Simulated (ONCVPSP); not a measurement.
# Pseudopotential generation for P: ONCV, LDA (Perdew-Wang 92)

Do these settings give a usable potential? It is generated, then checked for transferability, scattering, ghosts and hardness.

Program: ONCVPSP 4.0.1.1 (patched build). Reference atom: LDA (Perdew-Wang 92), scalar-relativistic, spherical and spin-unpolarised. All values are calculated.

## (1) The atom and the settings

The settings as typed:

```json
{
  "element": "phosphorus (P, Z = 15)",
  "type": "optimised norm-conserving Vanderbilt (ONCV)",
  "frozen core": "[He]",
  "valence charge": "13",
  "reference configuration": "2s2 2p6 3s2 3p3",
  "partial waves": "2s+3s: rc 1.00 bohr, ncon 4, nbas 8, qcut 11.9 1/bohr, 2 projectors; 2p+3p: rc 1.00 bohr, ncon 4, nbas 8, qcut 17.6 1/bohr, 2 projectors; d scattering state at 0.33 Ha: rc 0.95 bohr, ncon 5, nbas 9, qcut 9.1 1/bohr, local",
  "local potential": "the d channel",
  "core correction": "Teter function, fcfact 1.5, rcfact 1.7"
}
```

An earlier all-electron run gives the scale for the radii.

All-electron outer shells of the reference configuration (LDA (PZ), scalar-relativistic, ld1.x):

```
shell  level (eV)  outermost node (bohr)  outermost maximum (bohr)
   1s    -2076.07                      –                      0.07
   2s     -173.14                   0.14                      0.42
   2p     -124.52                      –                      0.35
   3s      -14.02                   0.66                      1.56
   3p       -5.60                   0.64                      1.83
```

## (2) The generation run

The input, P.dat:

```
# ATOM AND REFERENCE CONFIGURATION
# atsym  z   nc   nv     iexc    psfile
  P 15.00    1    4  -001012      upf
#
#   n    l    f
    1    0    2.00
    2    0    2.00
    2    1    6.00
    3    0    2.00
    3    1    3.00
#
# PSEUDOPOTENTIAL AND OPTIMIZATION
# lmax
    2
#
#   l,   rc,      ep,       ncon, nbas, qcut
    0    1.00    0.00    4    8   11.90
    1    1.00    0.00    4    8   17.60
    2    0.95    0.33    5    9    9.10
#
# LOCAL POTENTIAL
# lloc, lpopt,  rc(5),   dvloc0
    2    5    0.95    0.00
#
# VANDERBILT-KLEINMAN-BYLANDER PROJECTORs
# l, nproj, debl
    0    2    1.40
    1    2    2.90
    2    0    3.30
#
# MODEL CORE CHARGE
# icmod, fcfact, rcfact
    3    1.50    1.70
#
# LOG DERIVATIVE ANALYSIS
# epsh1, epsh2, depsh
   -8.00    5.00    0.04
#
# OUTPUT GRID
# rlmax, drl
    6.00    0.01
#
# TEST CONFIGURATIONS
# ncnf
    4
# nvcnf
#   n    l    f
    4
    2    0    2.00
    2    1    6.00
    3    0    2.00
    3    1    2.00
#
    4
    2    0    2.00
    2    1    6.00
    3    0    2.00
    3    1    1.00
#
    4
    2    0    2.00
    2    1    6.00
    3    0    2.00
    3    1    0.00
#
    4
    2    0    2.00
    2    1    6.00
    3    0    2.00
    3    1    2.50
#
```

On the command line:

```console
$ oncvpsp.x < P.dat > P.out
```

Output in P.out (without the consistency checks and plot data):

```text
ONCVPSP  (Optimized Norm-Conservinng Vanderbilt PSeudopotential)
scalar-relativistic version 4.0.1.1, modified

#   n    l    f        energy (Ha)
    1    0    2.00    -7.6293864E+01
    2    0    2.00    -6.3630301E+00
    2    1    6.00    -4.5759359E+00
    3    0    2.00    -5.1509877E-01
    3    1    3.00    -2.0567720E-01

Reference configufation results
  iterations    23
  all-electron total energy (Ha)   -3.40788524D+02

Begin loop to  construct optimized pseudo wave functions
and semi-local pseudopoentials for all angular momenta

Calculating optimized projector #   1

 for l=   0

    Fraction of norm inside rc  0.965398
    Optimizing pswf for qcut=  11.89 a_B^-1,  ecut=  70.67 Ha
    Residual kinetic energy error=  2.34D-08 Ha

    Energy error per electron        Cutoff
         Ha          eV             Ha
         0.01000     0.27211       29.91
         0.00100     0.02721       39.25
         0.00010     0.00272       47.51
         0.00001     0.00027       54.65

Calculating optimized projector #   2

 for l=   0

    Fraction of norm inside rc  0.076083
    Optimizing pswf for qcut=  11.89 a_B^-1,  ecut=  70.67 Ha
    Residual kinetic energy error=  1.70D-06 Ha

    Energy error per electron        Cutoff
         Ha          eV             Ha
         0.01000     0.27211       22.05
         0.00100     0.02721       30.37
         0.00010     0.00272       37.32
         0.00001     0.00027       53.93

Calculating optimized projector #   1

 for l=   1

    Fraction of norm inside rc  0.961679
    Optimizing pswf for qcut=  17.60 a_B^-1,  ecut= 154.94 Ha
    Residual kinetic energy error=  1.06D-08 Ha

    Energy error per electron        Cutoff
         Ha          eV             Ha
         0.01000     0.27211       85.38
         0.00100     0.02721      102.66
         0.00010     0.00272      117.19
         0.00001     0.00027      129.30

Calculating optimized projector #   2

 for l=   1

    Fraction of norm inside rc  0.046842
    Optimizing pswf for qcut=  17.60 a_B^-1,  ecut= 154.94 Ha
    Residual kinetic energy error=  1.41D-08 Ha

    Energy error per electron        Cutoff
         Ha          eV             Ha
         0.01000     0.27211       68.91
         0.00100     0.02721       91.61
         0.00010     0.00272      110.17
         0.00001     0.00027      125.34

   Wellstate for l =  2  n =  3
     eigenvalue =   0.3300
     asymptotic potential =   0.8300
     half-point radius =  4.0248

Calculating optimized projector #   1

 for l=   2

    Fraction of norm inside rc  0.032016
    Optimizing pswf for qcut=   9.11 a_B^-1,  ecut=  41.52 Ha
    Residual kinetic energy error=  5.06D-04 Ha

    Energy error per electron        Cutoff
         Ha          eV             Ha
         0.01000     0.27211       18.94
         0.00100     0.02721       36.15
         0.00010     0.00272       96.77
         0.00001     0.00027      294.11

Construct Vanderbilt / Kleinmman-Bylander projectors

B matrix Hermiticity error, ll=   0
   1   2    7.8143E-04

  Orthonormal projector coefficients -6.2233E+01  8.6887E+00

B matrix Hermiticity error, ll=   1
   1   2    4.1414E-04

  Orthonormal projector coefficients -2.4388E+01 -6.2836E+00

Model core correction analysis
  based on d2Exc/dn_idn_j

d2excae - all-electron derivatives

   -8.740261D-02   -8.112210D-02   -6.709214D-03   -3.771769D-03
   -8.112281D-02   -8.880979D-02   -6.869600D-03   -4.614058D-03
   -6.709304D-03   -6.869642D-03   -3.382172D-02   -2.742745D-02
   -3.771887D-03   -4.614205D-03   -2.742857D-02   -2.592265D-02

d2excps - pseudofunction derivatives with no core correction

   -9.174291D-02   -8.707494D-02   -7.592106D-03   -4.530076D-03
   -8.707525D-02   -8.965095D-02   -7.033220D-03   -4.584673D-03
   -7.592499D-03   -7.033275D-03   -3.392014D-02   -2.747268D-02
   -4.530294D-03   -4.584840D-03   -2.747380D-02   -2.592286D-02

rms 2nd derivative error    2.413407E-03

rmatch, rhocmatch    0.1782  138.8529

Teter function model core charge with specified parameters

d2excps - pseudofunction derivatives with core correction

   -8.547737D-02   -8.418356D-02   -6.990135D-03   -4.336486D-03
   -8.418317D-02   -8.780331D-02   -6.765804D-03   -4.465373D-03
   -6.990213D-03   -6.765826D-03   -3.386204D-02   -2.745465D-02
   -4.336629D-03   -4.465522D-03   -2.745578D-02   -2.591509D-02

rms 2nd derivative error    1.232947E-03

Pseudoatom total energy -122.913902

Diagnostic tests using Vanderbilt-Kleinman-Bylander pseudopotentials
  1 or more projectors used as specified by nproj input data

   l    rcore       rmatch      e in        delta e   norm test  slope test

   0   1.0041475   1.0346356  -6.3630301   0.0000129   1.0002072   1.0001778
   0   1.0041475   1.0346356  -0.5150988   0.0000141   1.0000508   1.0000393

   1   1.0041475   1.0346356  -4.5759359  -0.0000072   1.0002229   1.0002223
   1   1.0041475   1.0346356  -0.2056772   0.0000158   1.0000687   1.0000601

   2   0.9515151   0.9804051   0.3300000   0.0000342   1.0000025   1.0000025

 Testing for bound ghosts
   n   l    E NL Schr. Eq   E Basis Diag.   E Cutoff

   1   0       -6.363017       -6.341605    261.97
   2   0       -0.515085       -0.360498    261.97

   2   1       -4.575943       -4.567898    301.59
   3   1       -0.205661        0.053470    301.59

 Testing for highly-localized positive-energy ghosts
       l    <radius>/rc     E Basis Diag.   E Cutoff

Test configuration 0

   n   l     f        eae           eps        diff
   1   0  2.0000  -76.29386425
   2   0  2.0000   -6.36303011   -6.36301716    1.29D-05
   2   1  6.0000   -4.57593588   -4.57594312   -7.24D-06
   3   0  2.0000   -0.51509877   -0.51508463    1.41D-05
   3   1  3.0000   -0.20567720   -0.20566140    1.58D-05

    Total energies and differences
      AE_ref= -3.40788524D+02  AE_tst= -3.40788524D+02  dif=  0.00D+00
      PS_ref= -1.22913902D+02  PS_tst= -1.22913902D+02  dif=  2.13D-13
      PSP excitation error= -2.13D-13

Test configuration 1

   n   l     f        eae           eps        diff
   1   0  2.0000  -76.69251467
   2   0  2.0000   -6.75345393   -6.75327380    1.80D-04
   2   1  6.0000   -4.96718825   -4.96610536    1.08D-03
   3   0  2.0000   -0.85702788   -0.85701737    1.05D-05
   3   1  2.0000   -0.52553780   -0.52547638    6.14D-05

    Total energies and differences
      AE_ref= -3.40788524D+02  AE_tst= -3.40427834D+02  dif=  3.61D-01
      PS_ref= -1.22913902D+02  PS_tst= -1.22553224D+02  dif=  3.61D-01
      PSP excitation error=  1.16D-05

Test configuration 2

   n   l     f        eae           eps        diff
   1   0  2.0000  -77.18409326
   2   0  2.0000   -7.22761437   -7.22731157    3.03D-04
   2   1  6.0000   -5.44299769   -5.43989842    3.10D-03
   3   0  2.0000   -1.24992856   -1.24990283    2.57D-05
   3   1  1.0000   -0.89633635   -0.89613420    2.02D-04

    Total energies and differences
      AE_ref= -3.40788524D+02  AE_tst= -3.39720632D+02  dif=  1.07D+00
      PS_ref= -1.22913902D+02  PS_tst= -1.21846104D+02  dif=  1.07D+00
      PSP excitation error=  9.30D-05

Test configuration 3

   n   l     f        eae           eps        diff
   1   0  2.0000  -77.75925623
   2   0  2.0000   -7.77448493   -7.77408512    4.00D-04
   2   1  6.0000   -5.99247477   -5.98625129    6.22D-03
   3   0  2.0000   -1.68103356   -1.68094086    9.27D-05

    Total energies and differences
      AE_ref= -3.40788524D+02  AE_tst= -3.38622218D+02  dif=  2.17D+00
      PS_ref= -1.22913902D+02  PS_tst= -1.20747972D+02  dif=  2.17D+00
      PSP excitation error=  3.76D-04

Test configuration 4

   n   l     f        eae           eps        diff
   1   0  2.0000  -76.48065564
   2   0  2.0000   -6.54673647   -6.54663551    1.01D-04
   2   1  6.0000   -4.75996336   -4.75953071    4.33D-04
   3   0  2.0000   -0.67861524   -0.67860348    1.18D-05
   3   1  2.5000   -0.35827485   -0.35824402    3.08D-05

    Total energies and differences
      AE_ref= -3.40788524D+02  AE_tst= -3.40648212D+02  dif=  1.40D-01
      PS_ref= -1.22913902D+02  PS_tst= -1.22773593D+02  dif=  1.40D-01
      PSP excitation error=  2.35D-06
```

Run time: 4.6 s. Hardware: 1 thread of Neoverse-N1, shared host.

Partial waves on a coarse radial grid (AE all-electron, PS pseudo):

| r (bohr) | 2p AE | 2p PS | 2s AE | 2s PS |
| --- | --- | --- | --- | --- |
| 0.050 | 0.1869 | 0.0621 | -0.6692 | 0.2667 |
| 0.100 | 0.5261 | 0.2364 | -0.4181 | 0.5214 |
| 0.150 | 0.8487 | 0.4902 | 0.0862 | 0.7534 |
| 0.200 | 1.0975 | 0.7782 | 0.5778 | 0.9536 |
| 0.250 | 1.2621 | 1.0534 | 0.9634 | 1.1155 |
| 0.300 | 1.3507 | 1.2758 | 1.2239 | 1.2347 |
| 0.350 | 1.3793 | 1.4218 | 1.3742 | 1.3111 |
| 0.400 | 1.3621 | 1.4826 | 1.4348 | 1.3455 |
| 0.450 | 1.3135 | 1.4682 | 1.4306 | 1.3427 |
| 0.500 | 1.2436 | 1.3953 | 1.3802 | 1.3074 |
| 0.550 | 1.1610 | 1.2867 | 1.3005 | 1.2467 |
| 0.600 | 1.0719 | 1.1626 | 1.2036 | 1.1675 |
| 0.650 | 0.9807 | 1.0382 | 1.0981 | 1.0760 |
| 0.700 | 0.8906 | 0.9223 | 0.9907 | 0.9785 |
| 0.750 | 0.8038 | 0.8187 | 0.8856 | 0.8796 |
| 0.800 | 0.7216 | 0.7273 | 0.7856 | 0.7830 |
| 0.850 | 0.6450 | 0.6466 | 0.6925 | 0.6916 |
| 0.900 | 0.5743 | 0.5745 | 0.6072 | 0.6069 |
| 0.950 | 0.5097 | 0.5096 | 0.5300 | 0.5298 |
| 1.000 | 0.4511 | 0.4510 | 0.4607 | 0.4606 |
| 1.050 | 0.3982 | 0.3981 | 0.3992 | 0.3991 |
| 1.100 | 0.3508 | 0.3507 | 0.3448 | 0.3448 |
| 1.150 | 0.3084 | 0.3084 | 0.2971 | 0.2971 |
| 1.200 | 0.2707 | 0.2707 | 0.2555 | 0.2554 |
| 1.250 | 0.2372 | 0.2372 | 0.2191 | 0.2191 |
| 1.300 | 0.2076 | 0.2076 | 0.1876 | 0.1876 |

Densities times 4π (e/bohr³); a dash where the program caps the true core:

| r (bohr) | pseudo valence | true core | model core |
| --- | --- | --- | --- |
| 0.050 | 72.31 | – | 191 |
| 0.150 | 121.7 | 315 | 94.15 |
| 0.250 | 153.2 | 18.29 | 20.34 |
| 0.350 | 131.5 | 1.128 | 1.29 |
| 0.450 | 83.51 | 0.07252 | 0.0003223 |
| 0.550 | 43.53 | 0.004866 | 0.001746 |
| 0.650 | 20.81 | 0.0003305 | 0.0001791 |
| 0.750 | 10.09 | 2.301e-05 | 2.684e-06 |
| 0.850 | 5.323 | 1.616e-06 | 1.35e-05 |
| 0.950 | 3.193 | 1e-07 | 0 |
| 1.050 | 2.225 | 0 | 0 |
| 1.150 | 1.765 | 0 | 0 |
| 1.250 | 1.517 | 0 | 0 |

## (3) The configuration tests of the same run

Excitation and ionisation energies from 2s2 2p6 3s2 3p3, with the error of the potential.

```tsv
valence configuration	charge	ΔE all-electron (eV)	error AE − PS (meV)
2s2 2p6 3s2 3p2	+1	9.815	+0.3
2s2 2p6 3s2 3p1	+2	29.059	+2.5
2s2 2p6 3s2 3p0	+3	58.948	+10
2s2 2p6 3s2 3p2.5	+0.5	3.818	+0.1
```

## (4) Scattering by logarithmic derivatives

Taken from the files of the generation run. The phase is arctan(r·R′/R) of the radial function R, unwrapped, with energies in Ha. A pole is an energy at which the radial function vanishes at the test radius. The pseudo phase is shifted by a multiple of π to meet the all-electron one at the reference energy. Levels narrower than the energy grid can be missing from the poles. The last column is the largest difference on the grid between −0.5 and +0.5 Ha.

```tsv
channel	radius (bohr)	reference (Ha)	poles AE	poles PS	window around the reference with phases within 0.05 rad (Ha)	largest difference near zero (rad)
s	1.02	-0.52	-5.74	-5.74	the whole range	0.000
p	1.02	-0.21	-4.04	-4.04	the whole range	0.000
d	0.96	0.33	none	none	the whole range	0.000
```

Phases (rad) along the scan:

| E (Ha) | d AE | d PS | p AE | p PS |
| --- | --- | --- | --- | --- |
| -7.96 | 1.237 | 1.238 | 1.126 | 1.126 |
| -7.24 | 1.218 | 1.218 | 1.051 | 1.052 |
| -6.52 | 1.195 | 1.196 | 0.913 | 0.914 |
| -5.80 | 1.168 | 1.169 | 0.552 | 0.553 |
| -5.08 | 1.136 | 1.137 | -0.636 | -0.636 |
| -4.36 | 1.097 | 1.098 | -1.434 | -1.434 |
| -3.64 | 1.047 | 1.048 | -1.682 | -1.681 |
| -2.92 | 0.983 | 0.984 | -1.815 | -1.815 |
| -2.20 | 0.898 | 0.899 | -1.921 | -1.921 |
| -1.48 | 0.780 | 0.780 | -2.030 | -2.030 |
| -0.76 | 0.611 | 0.611 | -2.164 | -2.164 |
| -0.04 | 0.366 | 0.366 | -2.349 | -2.349 |
| 0.68 | 0.032 | 0.033 | -2.626 | -2.626 |
| 1.40 | -0.348 | -0.347 | -3.024 | -3.023 |
| 2.12 | -0.684 | -0.681 | -3.479 | -3.476 |
| 2.84 | -0.931 | -0.927 | -3.848 | -3.844 |
| 3.56 | -1.103 | -1.097 | -4.095 | -4.090 |
| 4.28 | -1.225 | -1.218 | -4.255 | -4.251 |
| 5.00 | -1.314 | -1.306 | -4.364 | -4.360 |

## (5) Convergence and ghost test

Read off the output, the cutoffs (Ha) at which the residual kinetic energy of the hardest occupied pseudo-wave falls to 1 and 0.1 mHa per electron: 103 Ha and 117 Ha.

The program's own ghost test: no bound ghost flagged; no localised positive-energy state flagged.

Cutoff (Ha) at which the first wave of each channel reaches a given error (Ha per electron):

| error | s | p | d |
| --- | --- | --- | --- |
| 1.0e-02 | 29.9 | 85.4 | 18.9 |
| 3.2e-03 | 34.7 | 94.4 | 27.6 |
| 1.0e-03 | 39.3 | 102.7 | 36.1 |
| 3.2e-04 | 43.5 | 110.3 | 45.6 |
| 1.0e-04 | 47.5 | 117.2 | 96.8 |
| 3.2e-05 | 51.2 | 123.5 | 252.9 |
| 1.0e-05 | 54.6 | 129.3 | 294.1 |

## (6) Summary of results

| quantity | value |
| --- | --- |
| cutoffs for 1 and 0.1 mHa per electron, occupied waves | 103 Ha and 117 Ha |
| bound ghosts | none found |
| GHOST(+) flags | none at low energy |
| largest test error (AE − PS) | +10 meV, for 2s2 2p6 3s2 3p0 |
| largest phase difference near zero energy, channels read | 0.000 rad |
| rms error of d²Exc/dn², without and with the model core | 2.41 and 1.23 mHa |

By total energies transferability is good: the largest error is 10 meV on 58.9 eV, for 2s2 2p6 3s2 3p0. The potential is very hard: the looser tolerance needs 103 Ha. No bound ghost shows below the valence levels. Near zero energy the phases of the channels with partial waves agree within 0.001 rad. These are tests on the free atom; a crystal test is still owed.
